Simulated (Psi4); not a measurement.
# r2SCAN/cc-pVDZ run of CH5BO2 (SMILES COBO)

What is the energy change on altering one bond length of CH5BO2 at r2SCAN/cc-pVDZ? 

The results are computed with Psi4 1.11.

1 further run of the same task is left out (it didn't finish). Runs told in other sessions of the task aren't counted.

**1. Starting point**

CH5BO2: 9 atoms, total charge 0, spin state singlet. As SMILES, `COBO`. The coordinates come from a PBE0-D4/def2-TZVP relaxation. This is one conformer, not always the lowest.

Bond lengths: C1–O2 1.410 Å, O2–B3 1.356 Å, B3–O4 1.356 Å, C1–H5 1.094 Å, C1–H6 1.092 Å, C1–H7 1.092 Å, B3–H8 1.199 Å, O4–H9 0.962 Å. Some angles: C1–O2–B3 121.7°, O2–B3–O4 119.6°, O2–C1–H5 111.5°, O2–C1–H6 109.2°, O2–C1–H7 109.3°, O2–B3–H8 121.8°, O4–B3–H8 118.6°, B3–O4–H9 112.1°, H5–C1–H6 109.1°, H5–C1–H7 109.0°.

**2. Energy and forces at r2SCAN/cc-pVDZ**

Input file input.in:

```
memory 2200 mb

molecule molecule1 {
  C      0.281800     0.801900    -1.057400
  O     -0.113500     0.454800     0.251000
  B     -0.134900    -0.834100     0.671600
  O     -0.524600    -1.118500     1.938500
  H      0.568100    -0.079800    -1.637600
  H      1.131400     1.486400    -1.006200
  H     -0.544800     1.307500    -1.561700
  H      0.183900    -1.738400    -0.047600
  H     -0.758900    -0.326300     2.432200
  symmetry c1
}

set globals {
  basis cc-pVDZ
  puream true
  e_convergence 1e-09
  d_convergence 1e-08
  scf_type pk
  dft_radial_points 99
  dft_spherical_points 590
}

e = gradient('r2scan')
```

On the command line:

```
psi4 -i input.in -o input.out -n 1
```

input.out:

```text
[...]
  Running in c1 symmetry.
[...]
  Nuclear repulsion =  115.438950461155656
[...]
  Multiplicity = 1
[...]
  Nalpha       = 16
  Nbeta        = 16
[...]
    Number of basis functions: 81
[...]
   @RKS iter   1:  -216.10660271789999   -3.68071e-01   1.00073e-02 DIIS/ADIIS
[...]
   @RKS iter  11:  -216.39033593055851   -6.79279e-12   4.36123e-09 DIIS
[...]
    Orbital Energies [Eh]
    ---------------------
    Doubly Occupied:
       1A    -18.977570     2A    -18.971557     3A    -10.097371
       4A     -6.663031     5A     -1.008861     6A     -0.975097
       7A     -0.664484     8A     -0.521498     9A     -0.482063
      10A     -0.434174    11A     -0.424620    12A     -0.345136
      13A     -0.329056    14A     -0.324618    15A     -0.281656
      16A     -0.262288
[...]
  @RKS Final Energy:  -216.39033593055851
   => Energetics <=
    Nuclear Repulsion Energy =            115.4389504611556561
    One-Electron Energy =                -523.5770894130733950
    Two-Electron Energy =                 220.2573120274497285
    DFT Exchange-Correlation Energy =     -28.5095090060904610
    Empirical Dispersion Energy =           0.0000000000000000
    VV10 Nonlocal Energy =                  0.0000000000000000
    Total Energy =                       -216.3903359305585070
[...]
 Multipole Moments:
 ------------------------------------------------------------------------------------
     Multipole            Electronic (a.u.)      Nuclear  (a.u.)        Total (a.u.)
 ------------------------------------------------------------------------------------
 L = 1.  Multiply by 2.5417464519 to convert [e a0] to [Debye]
 Dipole X            :         -1.1105266            1.1507181            0.0401916
 Dipole Y            :         -1.3712839            1.9946939            0.6234100
 Dipole Z            :          3.7759547           -4.0759431           -0.2999884
 Magnitude           :                                                    0.6929996
[...]
  -Total Gradient:
     Atom            X                  Y                   Z
    ------   -----------------  -----------------  -----------------
       1       -0.000219291607     0.001171916817     0.000183512027
       2        0.002487818675    -0.006202509799    -0.005659820817
       3       -0.000539271878     0.000977160038     0.001085747782
       4       -0.000151545997     0.008588325596    -0.001858407261
       5       -0.001746734353     0.004884735564     0.003754298582
       6       -0.004804652123    -0.004147610347    -0.000031921099
       7        0.004580597700    -0.003158144378     0.003054085010
       8       -0.000943388372     0.004226395584     0.001773177671
       9        0.001320375488    -0.006287641703    -0.002269967999
[...]
```

Wall time 66 s (1 thread of Intel Xeon Platinum 8259CL at 2.50GHz (Skylake/Cascade Lake), shared host); peak memory 1.2 GiB.

**3. The distorted shape: a single-point energy at r2SCAN/cc-pVDZ**

Input file input.dat:

```
memory 2200 MB

molecule system {
  C
  O 1 1.410195
  B 2 1.355959 1 121.7479
  O 3 1.355649 2 119.59263 1 -179.89416
  H 1 1.093615 2 111.54184 3 -0.9633
  H 1 1.092237 5 109.05593 2 120.68693
  H 1 1.256201 6 108.67429 5 -118.76335
  H 3 1.198599 4 118.6157 2 179.93643
  H 4 0.962402 3 112.12947 8 179.98551
  symmetry c1
  no_reorient
  no_com
}

set {
  basis                cc-pVDZ
  puream               true
  e_convergence        1e-09
  d_convergence        1e-08
  scf_type             pk
  dft_radial_points    99
  dft_spherical_points 590
}

e_tot, wfn = energy('r2scan', return_wfn=True)
oeprop(wfn, 'WIBERG_LOWDIN_INDICES', 'DIPOLE', 'MAYER_INDICES')
```

On the command line:

```
psi4 input.dat output.dat -n 1
```

output.dat:

```text
[...]
  Running in c1 symmetry.
[...]
  Nuclear repulsion =  114.831928122338397
[...]
  Multiplicity = 1
[...]
  Nalpha       = 16
  Nbeta        = 16
[...]
    Number of basis functions: 81
[...]
   @RKS iter   1:  -216.09642199421185   -4.01298e-01   9.96843e-03 DIIS/ADIIS
[...]
   @RKS iter  12:  -216.37970791771562   -5.11591e-13   2.65464e-09 DIIS
[...]
    Orbital Energies [Eh]
    ---------------------
    Doubly Occupied:
       1A    -18.980979     2A    -18.973364     3A    -10.112603
       4A     -6.665338     5A     -1.011303     6A     -0.977000
       7A     -0.656087     8A     -0.522956     9A     -0.483606
      10A     -0.434168    11A     -0.412323    12A     -0.344728
      13A     -0.327646    14A     -0.326327    15A     -0.283140
      16A     -0.261685
[...]
  @RKS Final Energy:  -216.37970791771562
   => Energetics <=
    Nuclear Repulsion Energy =            114.8319281223383967
    One-Electron Energy =                -522.3560869894677126
    Two-Electron Energy =                 219.5992794494444809
    DFT Exchange-Correlation Energy =     -28.4548285000308070
    Empirical Dispersion Energy =           0.0000000000000000
    VV10 Nonlocal Energy =                  0.0000000000000000
    Total Energy =                       -216.3797079177156206
[...]
 Multipole Moments:
 ------------------------------------------------------------------------------------
     Multipole            Electronic (a.u.)      Nuclear  (a.u.)        Total (a.u.)
 ------------------------------------------------------------------------------------
 L = 1.  Multiply by 2.5417464519 to convert [e a0] to [Debye]
 Dipole X            :          0.1599808           -0.1163315            0.0436493
 Dipole Y            :         -0.4643181            0.9613869            0.4970688
 Dipole Z            :          4.2468898           -4.6425640           -0.3956741
 Magnitude           :                                                    0.6368208
[...]
```

Wall time 59 s (1 thread of Intel Xeon Platinum 8259CL at 2.50GHz (Skylake/Cascade Lake), shared host); peak memory 1.2 GiB.

**4. What came out**

Level: r2SCAN/cc-pVDZ.

```
                                                         quantity          value
                                        first shape: total energy  -216.39034 Eh
                                       first shape: dipole moment         1.76 D
                                         first shape: HOMO energy       -7.14 eV
                                         first shape: LUMO energy        0.81 eV
                                       first shape: HOMO–LUMO gap        7.95 eV
                            first shape: largest force on an atom     0.452 eV/Å
                                    distorted shape: total energy  -216.37971 Eh
                                   distorted shape: dipole moment         1.62 D
                                     distorted shape: HOMO energy       -7.12 eV
                                     distorted shape: LUMO energy        0.74 eV
                                   distorted shape: HOMO–LUMO gap        7.86 eV
energy change with the C1–H7 bond stretched from 1.092 to 1.256 Å       0.289 eV
```

What this shows: With the C1–H7 bond stretched from 1.092 to 1.256 Å the energy rises by 0.29 eV (27.9 kJ/mol). The first shape isn't relaxed at this level, so the change isn't measured from a minimum. The largest force (first shape) is 0.45 eV/Å: the shape isn't a stationary point for this species at this level.
